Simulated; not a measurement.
# H₂ on a two-dimensional sheet of SiC of the honeycomb type: a line through an energy map, part 2 of 4

One line of a two-coordinate grid on H₂ on a two-dimensional sheet of SiC of the honeycomb type (8 atoms of substrate and one adsorbate in a 2 × 2 cell): distance H9-H10 is varied, at height of the H2 axis above the plane of C1 = 1.41 Å.

DFT PBE+D3(BJ), scalar-relativistic, plane waves, PAW.

## Step 6: The run at (1.181 Å, 1.41 Å)

Contents of input.yaml:

```yaml
crystal:
  lattice:
    - [6.1824279993, -1.0e-10, 0.0]
    - [-3.0912139996, 5.3541397045, 0.0]
    - [0.0, 0.0, 18.0]
  atoms:
    - { symbol: C, position: [0.1666666667, 0.3333333333, 0.2222222222] }
    - { symbol: C, position: [0.1666666667, 0.8333333333, 0.2222222222] }
    - { symbol: C, position: [0.6666666667, 0.3333333333, 0.2222222222] }
    - { symbol: C, position: [0.6666666667, 0.8333333333, 0.2222222222] }
    - { symbol: Si, position: [0.3333333333, 0.1666666667, 0.2222222222] }
    - { symbol: Si, position: [0.3333333333, 0.6666666667, 0.2222222222] }
    - { symbol: Si, position: [0.8333333333, 0.1666666667, 0.2222222222] }
    - { symbol: Si, position: [0.8333333333, 0.6666666667, 0.2222222222] }
    - { symbol: H, position: [0.4044873632, 0.5, 0.3005555556] }
    - { symbol: H, position: [0.5955126368, 0.5, 0.3005555556] }
basis:
  ecutwfc: 420
kpoints:
  mp_grid: { grid: [6, 6, 1] }
hamiltonian:
  xc: pbe
  dispersion: d3bj
scf:
  occupations: { method: gaussian, width: 0.05 }
output:
  forces: true
  eigenvalues: true
efield:
  axis: 3
  dipole_correction: true
  ramp_width: 0.04
```

On the command line:

```bash
> dft run input.yaml --threads 1 --pin off --max-ram 3072MiB --backend cpu --events-out ev --progress --plain --runs-dir out
```

The program printed:

```text
Warning: RAYON_NUM_THREADS=1 ignored (pool sized by the plan → 1); use --threads N
Engine: dft, x86_64-unknown-linux-gnu
Pseudopotentials: kind: paw
Pseudopotential: C, paw, valence charge 4, recommended cutoff 420 eV (normal), C.paw
Pseudopotential: Si, paw, valence charge 4, recommended cutoff 420 eV (normal), Si.paw
Pseudopotential: H, paw, valence charge 1, recommended cutoff 420 eV (normal), H.paw
Functional definition: PBE
  parameter kappa = 0.804
  parameter beta = 0.06672455060314922
  exchange = pbe_x(kappa = kappa, mu = beta*pi^2/3)
  correlation = pbe_c(beta = beta)
Crystal: 10 atoms, lattice volume = 595.828 Å³
Basis set: ecut = 420 eV, 11647 PW (Γ), exchange–correlation on 90×90×250 points (8 copies of the dense FFT grid, shifted against one another)
Bands: 27, of which v1, the nominal top of the filled ones, is band 17 counted from 1 (16 counted from 0)
Symmetry: 2 space group operations
Space group: Cm (ITA 8), of the structure as read, at distance tolerance 8.4e-5 Å
k-points: 13 of 36 (time reversal used)
Non-local potential: C, projectors of the file, l = 0: 2, l = 1: 2, l = 2: 1
Non-local potential: Si, projectors of the file, l = 0: 2, l = 1: 2, l = 2: 2
Non-local potential: H, projectors of the file, l = 0: 2, l = 1: 1
PAW form: soft (Blöchl's): semilocal exchange-correlation on the pseudo side does not see the compensation charge
PAW one-centre angular grid: C, 110 points (default); XC on 64 Gauss nodes
PAW one-centre angular grid: Si, 110 points (default); XC on 64 Gauss nodes
PAW one-centre angular grid: H, 110 points (default); XC on 64 Gauss nodes
Initial density: superposition of atomic densities (neutral atoms: chi_scale 0, normalization atom), corrected by the library's trained network
Initial wavefunctions: pseudopotential atomic-orbital guess
Functional: x = pbe(κ = 0.804, μ = 0.2195149727645171), c = pbe(β = 0.06672455060314922)
SCF iter   1: F=—  HF=-3574.861259 eV  |F-HF|=—  |Δ(HF+E_count)|=         —  Δρ=2.82e-3  dr2=6.66e-2  ethr=1.77e-3  p=-0.053 e·Å  D=-1.60e-2 V/Å  ΔV_dip=0.29 eV  dr2_dipole=1.12e-5  V_vac-E_F(+/−)=4.36/4.07 eV  ⟨swp⟩=8.1  Hψ=2322  notcnv=0  defer=6
efield: sawtooth ramp at fractional position 0.7414 (placed from the atoms, in the widest stretch of the axis that holds none; the zero of the levels goes with the place), width 0.0400; the density the first Hamiltonian is built on has a dipole p = -0.053 e·Å; the dipole correction subtracts the counter field D = -1.60e-2 V/Å, which shifts the + side's vacuum level by +0.29 eV against the − side's; the planar-averaged density in the ramp window peaks in size at 1.1e-5 e/Å³
preconditioner: auto → Resta (q_TF=auto, 1.693 Å⁻¹)  ε∞=1.8  [insulator: Δε(μ)=1.604 eV  Ē_g=10.218 eV  σ=0.050 eV  W_gap=1.00  n_scr=50 (ndim 8)  ℏωp=8.9 eV  f_vac=0.723  D(μ)=0.00/eV (n_scr^D=0)  ε∞_Penn≈1.8  vacuum switching on, ρ_ref=7.6e-3 e/Å³]
SCF iter   2: F=—  HF=-3574.854339 eV  |F-HF|=—  |Δ(HF+E_count)|=   6.92e-3  Δρ=1.23e-3  dr2=1.16e-2  ethr=1.96e-4  p=-0.050 e·Å  D=-1.51e-2 V/Å  ΔV_dip=0.27 eV  dr2_dipole=1.63e-4  V_vac-E_F(+/−)=4.28/4.01 eV  ⟨swp⟩=2.9  Hψ=689  notcnv=0  defer=50
SCF iter   3: F=—  HF=-3574.856421 eV  |F-HF|=—  |Δ(HF+E_count)|=   2.08e-3  Δρ=5.67e-4  dr2=2.39e-3  ethr=3.41e-5  p=-0.038 e·Å  D=-1.14e-2 V/Å  ΔV_dip=0.21 eV  dr2_dipole=2.74e-5  V_vac-E_F(+/−)=4.21/4.00 eV  ⟨swp⟩=2.7  Hψ=571  notcnv=0  defer=50
SCF iter   4: F=—  HF=-3574.857482 eV  |F-HF|=—  |Δ(HF+E_count)|=   1.06e-3  Δρ=1.78e-4  dr2=2.84e-4  ethr=7.04e-6  p=-0.041 e·Å  D=-1.24e-2 V/Å  ΔV_dip=0.22 eV  dr2_dipole=1.07e-5  V_vac-E_F(+/−)=4.19/3.97 eV  ⟨swp⟩=2.3  Hψ=550  notcnv=0  defer=50
SCF iter   5: F=—  HF=-3574.857546 eV  |F-HF|=—  |Δ(HF+E_count)|=   6.38e-5  Δρ=6.88e-5  dr2=3.11e-5  ethr=8.36e-7  p=-0.039 e·Å  D=-1.17e-2 V/Å  ΔV_dip=0.21 eV  dr2_dipole=3.56e-7  V_vac-E_F(+/−)=4.19/3.98 eV  ⟨swp⟩=2.0  Hψ=523  notcnv=0  defer=50
SCF iter   6: F=—  HF=-3574.857555 eV  |F-HF|=—  |Δ(HF+E_count)|=   9.00e-6  Δρ=2.04e-5  dr2=3.24e-6  ethr=9.15e-8  p=-0.039 e·Å  D=-1.18e-2 V/Å  ΔV_dip=0.21 eV  dr2_dipole=1.23e-7  V_vac-E_F(+/−)=4.19/3.98 eV  ⟨swp⟩=2.4  Hψ=560  notcnv=0  defer=50
SCF iter   7: F=—  HF=-3574.857556 eV  |F-HF|=—  |Δ(HF+E_count)|=   1.07e-6  Δρ=6.51e-6  dr2=3.35e-7  ethr=9.52e-9  p=-0.039 e·Å  D=-1.19e-2 V/Å  ΔV_dip=0.21 eV  dr2_dipole=2.04e-8  V_vac-E_F(+/−)=4.19/3.98 eV  ⟨swp⟩=2.1  Hψ=496  notcnv=0  defer=50
SCF iter   8: F=-3574.857556 eV  HF=-3574.857556 eV  |F-HF|=6.32e-8  |Δ(HF+E_count)|=   3.13e-7  Δρ=1.79e-6  dr2=2.39e-8  ethr=2.94e-10  p=-0.039 e·Å  D=-1.19e-2 V/Å  ΔV_dip=0.21 eV  dr2_dipole=2.45e-10  V_vac-E_F(+/−)=4.19/3.98 eV  ⟨swp⟩=19.3  Hψ=2341  notcnv=0
SCF 1 converged in 8 iterations: F = -3574.857556 eV  dr2 = 2.39e-8
SCF converged after 8 iterations
Free energy (F): -3574.857556 eV
Harris-Foulkes:  -3574.857556 eV  (|F-HF|=6.32e-8)
Internal energy: -3574.857556 eV  (E = F + TS)
E sigma→0 (E₀):  -3574.857556 eV
Fermi energy:    -1.941814 eV
Dipole field:    D = -0.011876 V/Å  (p = -0.039104 e·Å, saw-weighted, corrected)
Work function:   Φ+ = 4.1894 eV   Φ− = 3.9755 eV
Levels:          The Fermi level and band energies are counted from a zero that moves with the ramp; work functions are not
--- Per-component energies (eV) ---
  E_band       = -296.762459
  E_kinetic    = 554.698345
  E_local      = -7913.455096  (includes V_loc(G=0)·N_el)
  E_nonlocal   = 214.309749
  E_hartree    = 3667.578268
  E_xc         = -432.152434
  E_vxc        = -449.632802  (∫ρ·V_xc dr)
  E_paw        = -2449.048968  (= ΣΔE_a)
  E_vpaw       = -37.583598  (= ΣTr[D̂ρ^β])
  E_aug_tail   = -0.002040  (compensation charges beyond the density's cutoff)
  E_efield     = 0.000232  (sawtooth field / dipole correction)
  E_vefield    = -0.250708  (∫n·V_field dr)
  E_ewald      = 2784.382936
  E_disp       = -1.168548  (pairwise vdW)
  E_smearing   = -0.000000  (= −TS)
  E_closure    = 0.000000  (closes the sum)
  Σ components = -3574.857556   (vs F -3574.857556, Δ=0.00e0)
--- Forces (eV/Å), atoms counted from 1 ---
  atom   1  C     -0.25571267    -0.21535728    -0.49693734
  atom   2  C      0.00000000     0.00741224     0.03990632
  atom   3  C      0.25571267    -0.21535728    -0.49693734
  atom   4  C      0.00000000     1.03312510    -0.89229424
  atom   5  Si    -0.00000000    -0.42814820    -0.30022356
  atom   6  Si     0.07751710     0.45456829    -0.09744586
  atom   7  Si    -0.00000000    -0.62422981    -0.44079576
  atom   8  Si    -0.07751710     0.45456829    -0.09744586
  atom   9  H      3.07888051    -0.23330109     1.39111251
  atom  10  H     -3.07888051    -0.23330109     1.39111251
  max |Σ_I F_I| component: 5.14e-5 eV/Å
--- Band table (eV; the first three rows and the last of 13) ---
  k-point 0: bands = ["-17.0793", "-14.1997", "-14.0266", "-13.8546", "-11.7173", "-11.1551", "-11.1062", "-8.1745", "-6.3404", "-6.0782", "-6.0507", "-4.9185", "-4.6896", "-4.5232", "-4.5128", "-3.9428", "-3.6307", "-1.0475", "-0.7503", "-0.2936", "0.3600", "0.4085", "0.6026", "1.4025", "2.0547", "2.2658", "2.9574"]
  k-point 1: bands = ["-16.9665", "-14.4797", "-14.2559", "-13.9544", "-11.3288", "-10.8742", "-10.6534", "-8.1402", "-6.6711", "-6.4993", "-6.0888", "-5.2609", "-4.9158", "-4.7888", "-4.5956", "-4.0917", "-3.3850", "-0.8574", "-0.3888", "0.0048", "0.5943", "0.8645", "0.9235", "1.5325", "2.1462", "2.3339", "3.0779"]
  k-point 2: bands = ["-16.6371", "-15.2802", "-14.3569", "-14.0989", "-10.6359", "-10.3051", "-9.5069", "-8.1967", "-7.5285", "-7.1450", "-6.2809", "-5.8933", "-5.5893", "-5.0804", "-4.7144", "-4.3196", "-2.9278", "-0.4449", "0.0388", "0.7414", "0.9384", "1.5523", "1.6198", "2.1319", "2.5229", "2.6233", "3.0446"]
  k-point 12: bands = ["-16.3029", "-15.6492", "-14.9459", "-13.6411", "-10.6988", "-9.4382", "-9.0095", "-8.5305", "-7.6688", "-7.0759", "-6.8408", "-6.1506", "-5.9164", "-5.5107", "-5.0476", "-3.7343", "-2.8639", "-0.9353", "0.3512", "1.0661", "1.3713", "1.8262", "2.1647", "2.4040", "2.7814", "3.0271", "3.3384"]
```

Wall time 11 s (1 thread of Intel Xeon 6975P-C (Granite Rapids), shared host); peak memory 0.68 GiB.

From the log: gap on the mesh 1.55 eV; ionisation potential 4.96 eV (top face), 4.75 eV (bottom face); electron affinity 3.41 eV (top face), 3.20 eV (bottom face); dipole along +c -0.039 e·Å per cell.

## Step 7: Grid point (1.495 Å, 1.41 Å)

input.yaml: that of step 6 with these lines changed.

```diff
@@ -14,4 +14,4 @@
     - { symbol: Si, position: [0.8333333333, 0.6666666667, 0.2222222222] }
-    - { symbol: H, position: [0.4044873632, 0.5, 0.3005555556] }
-    - { symbol: H, position: [0.5955126368, 0.5, 0.3005555556] }
+    - { symbol: H, position: [0.3790928095, 0.5, 0.3005555556] }
+    - { symbol: H, position: [0.6209071905, 0.5, 0.3005555556] }
 basis:
@@ -28,2 +28,6 @@
   eigenvalues: true
+  write_density: true
+  write_potential: true
+  elf: true
+  volumetric_format: npy
 efield:
```

On the command line:

```bash
> dft run input.yaml --threads 1 --pin off --max-ram 3072MiB --backend cpu --events-out ev --progress --plain --runs-dir out
```

The program printed:

```text
[... 37 lines left out ...]
SCF 1 converged in 8 iterations: F = -3574.074859 eV  dr2 = 3.21e-8
WARN: The output density's exchange-correlation potential varies sharply where the density is thin. Do not read a vacuum level from v_tot or v_xc, or from such a field of the output density. On a cell that repeats whose density bears no net charge and no dipole along the vacuum's axis use v_es (v_loc + v_h of the components); under efield.dipole_correction with no amplitude use v_es + v_field, which holds any external_charges[].barrier, or the levels of the report's work_function block, which leave it out; under a non-zero efield.amplitude the vacuum is tilted and has no level; on a cell that repeats and bears such a dipole with no correction it is tilted too, and efield.dipole_correction with no amplitude gives each side of its ramp a level where efield: is served; in a cell that repeats whose density bears a net charge (total_charge, or a fill off its count) it is curved and has none; of a slab under crystal.periodic whose density bears no net charge use v_es, which has a level on each side, short of where the two are joined; of another it falls or rises all the way out and has none; of a slab beside external_charges read slab_vacuum_level instead, which it has where they leave it neutral. The grid or the basis barely resolves most such structure, and the values can differ between equally converged runs; as a rule a tighter scf.convergence.dr2_threshold does not remove it. Where the density itself ripples (under the LDA too) a higher basis.ecutwfc lessens it. The files hold the spikes' plane waves up to the density's cutoff. Files: v_tot_of_output_density and the like, and their columns of v_z.tsv (output.write_potential); v_xc_of_output_density and the like, and their columns of v_comp_z.tsv (output.write_potential_components). Measured: with its Gaussian average of σ = 0.25 Å subtracted twice, the exchange-correlation potential is over 0.1 eV at 38 of the grid points where the equally averaged density (valence and model cores) is under 1e-3 e/Å³, and 0.236 eV at the most among them, at an averaged density of 1.9e-7 e/Å³. See output.write_potential in the manual, Limitations
SCF converged after 8 iterations
Free energy (F): -3574.074859 eV
Harris-Foulkes:  -3574.074859 eV  (|F-HF|=2.70e-8)
Internal energy: -3574.074859 eV  (E = F + TS)
E sigma→0 (E₀):  -3574.074859 eV
Fermi energy:    -1.902210 eV
Dipole field:    D = -0.021907 V/Å  (p = -0.072135 e·Å, saw-weighted, corrected)
Work function:   Φ+ = 4.2601 eV   Φ− = 3.8657 eV
Levels:          The Fermi level and band energies are counted from a zero that moves with the ramp; work functions are not
--- Per-component energies (eV) ---
  E_band       = -300.281188
  E_kinetic    = 553.906056
  E_local      = -7906.278605  (includes V_loc(G=0)·N_el)
  E_nonlocal   = 214.217906
  E_hartree    = 3662.392196
  E_xc         = -431.618939
  E_vxc        = -448.952698  (∫ρ·V_xc dr)
  E_paw        = -2448.985976  (= ΣΔE_a)
  E_vpaw       = -37.492501  (= ΣTr[D̂ρ^β])
  E_aug_tail   = -0.001955  (compensation charges beyond the density's cutoff)
  E_efield     = 0.000790  (sawtooth field / dipole correction)
  E_vefield    = -0.461759  (∫n·V_field dr)
  E_ewald      = 2783.443944
  E_disp       = -1.150277  (pairwise vdW)
  E_smearing   = -0.000000  (= −TS)
  E_closure    = 0.000000  (closes the sum)
  Σ components = -3574.074859   (vs F -3574.074859, Δ=0.00e0)
--- Forces (eV/Å), atoms counted from 1 ---
  atom   1  C     -0.07240306    -0.24383527    -0.49647131
  atom   2  C      0.00000000     0.01015631     0.01798842
  atom   3  C      0.07240306    -0.24383527    -0.49647131
  atom   4  C      0.00000000     1.17264662    -1.02019119
  atom   5  Si    -0.00000000    -0.60022641    -0.37451435
  atom   6  Si     0.29045766     0.54360806     0.33383599
  atom   7  Si    -0.00000000    -0.96477490    -0.53203014
  atom   8  Si    -0.29045766     0.54360806     0.33383599
  atom   9  H      1.83039717    -0.10868016     1.11685291
  atom  10  H     -1.83039717    -0.10868016     1.11685291
  max |Σ_I F_I| component: 3.12e-4 eV/Å
--- Band table (eV; the first three rows and the last of 13) ---
  k-point 0: bands = ["-17.2239", "-14.4692", "-14.1651", "-13.9298", "-11.7415", "-11.3176", "-11.2390", "-8.1245", "-6.6331", "-6.2461", "-6.1584", "-5.1113", "-4.8086", "-4.6766", "-4.4470", "-4.0188", "-3.5668", "-1.3590", "-0.8778", "-0.3822", "0.2096", "0.3195", "0.4711", "1.3645", "2.0890", "2.3903", "2.4554"]
  k-point 1: bands = ["-17.1124", "-14.6153", "-14.5214", "-14.0252", "-11.3587", "-11.0098", "-10.8171", "-8.0693", "-6.9416", "-6.5974", "-6.2733", "-5.3200", "-5.1707", "-4.8987", "-4.7954", "-4.0919", "-3.1553", "-1.1802", "-0.5358", "-0.0885", "0.5326", "0.6133", "0.8484", "1.4818", "2.2327", "2.3502", "2.6069"]
  k-point 2: bands = ["-16.7898", "-15.4052", "-14.6161", "-14.1688", "-10.6949", "-10.4404", "-9.6377", "-8.0876", "-7.7747", "-7.2698", "-6.4213", "-6.1205", "-5.6306", "-5.3115", "-5.0359", "-4.2667", "-2.5585", "-0.7991", "-0.0805", "0.6417", "0.8535", "1.2081", "1.5417", "2.0876", "2.4517", "2.5799", "3.0051"]
  k-point 12: bands = ["-16.4496", "-15.8311", "-15.0618", "-13.7905", "-10.8430", "-9.5379", "-9.0161", "-8.6808", "-7.6650", "-7.2244", "-6.9721", "-6.4362", "-6.0632", "-5.6570", "-5.1405", "-3.8619", "-2.5449", "-1.2684", "0.0986", "0.9667", "1.2849", "1.7351", "2.0535", "2.3638", "2.6979", "2.9955", "3.1976"]
```

Wall time 13 s (1 thread of Intel Xeon 6975P-C (Granite Rapids), shared host); peak memory 0.67 GiB.

Read from this run: gap on the mesh 0.78 eV; ionisation potential 4.65 eV (top face), 4.26 eV (bottom face); electron affinity 3.87 eV (top face), 3.47 eV (bottom face); dipole along +c -0.072 e·Å per cell.

The maps below are laid out on this run's own conventional cell (a, b, c = 10.708, 6.182, 18.000 Å).

Density in a lattice plane of the grid's cell (edges 10.71 and 6.18 Å, at 0.778 of the third edge), which holds C and Si.

Ten even steps from ' ' (0.05 e/Å³) to '@' (1.82 e/Å³):
```
  ..----....--++%%##--..  ..----....--++%%##--..
::++%%##--..  ..----....::++%%##--..  ..----....
++@@@@%%::      ..    ..++@@@@%%::      ....  ..
::++%%##--..  ..::--....::++%%##--..  ..----....
  ..----....--++%%##--..  ..----....--++%%##--..
    ..    ..++@@@@%%::      ..    ..++@@@@%%::  
  ..----....--++%%##--..  ..----....--++%%##--..
::++%%##--..  ..----....::++%%##--..  ..----....
++@@@@%%::      ....  ..++@@@@%%::      ..    ..
::++%%##--..  ..----....::++%%##--..  ..::--....
  ..----....--++%%##--..  ..----....--++%%##--..
    ..    ..++@@@@%%::      ..    ..++@@@@%%::  
```
Columns run along the first of these edges and rows up along the second, over one cell in 24 and 12 even steps from the bottom left corner. Atoms in the plane (fractional): C at (0.33, 0.50), C at (0.83, 0.00), C at (0.08, 0.75), C at (0.58, 0.25), C at (0.33, 0.00), C at (0.83, 0.50), C at (0.08, 0.25), C at (0.58, 0.75), Si at (0.42, 0.25), Si at (0.92, 0.75), Si at (0.17, 0.50), Si at (0.67, 1.00), Si at (0.42, 0.75), Si at (0.92, 0.25), Si at (0.17, 0.00), Si at (0.67, 0.50).

ELF in the same plane.

Values, 6 rows by 12 columns:
```
0.81 0.74 0.81 0.24 0.81 0.39 0.80 0.74 0.81 0.18 0.82 0.41
0.80 0.74 0.81 0.24 0.81 0.38 0.79 0.74 0.81 0.18 0.81 0.40
0.04 0.27 0.50 0.91 0.00 0.66 0.04 0.27 0.50 0.91 0.00 0.66
0.80 0.74 0.81 0.18 0.82 0.41 0.81 0.74 0.81 0.24 0.81 0.39
0.79 0.74 0.81 0.18 0.81 0.40 0.80 0.74 0.81 0.24 0.81 0.38
0.04 0.27 0.50 0.91 0.00 0.66 0.04 0.27 0.50 0.91 0.00 0.66
```
Columns run along the first of these edges and rows up along the second, over one cell in 12 and 6 even steps from the bottom left corner. Atoms in the plane (fractional): C at (0.33, 0.50), C at (0.83, 0.00), C at (0.08, 0.75), C at (0.58, 0.25), C at (0.33, 0.00), C at (0.83, 0.50), C at (0.08, 0.25), C at (0.58, 0.75), Si at (0.42, 0.25), Si at (0.92, 0.75), Si at (0.17, 0.50), Si at (0.67, 1.00), Si at (0.42, 0.75), Si at (0.92, 0.25), Si at (0.17, 0.00), Si at (0.67, 0.50).

Both are smooth fields of the valence electrons: close to the nuclei they are not physical.

The highest ELF values outside the cores: 1.00 at H; 0.93 on the C–Si line, 0.8 Å from C.

(Part 2 of 4 ends here.)
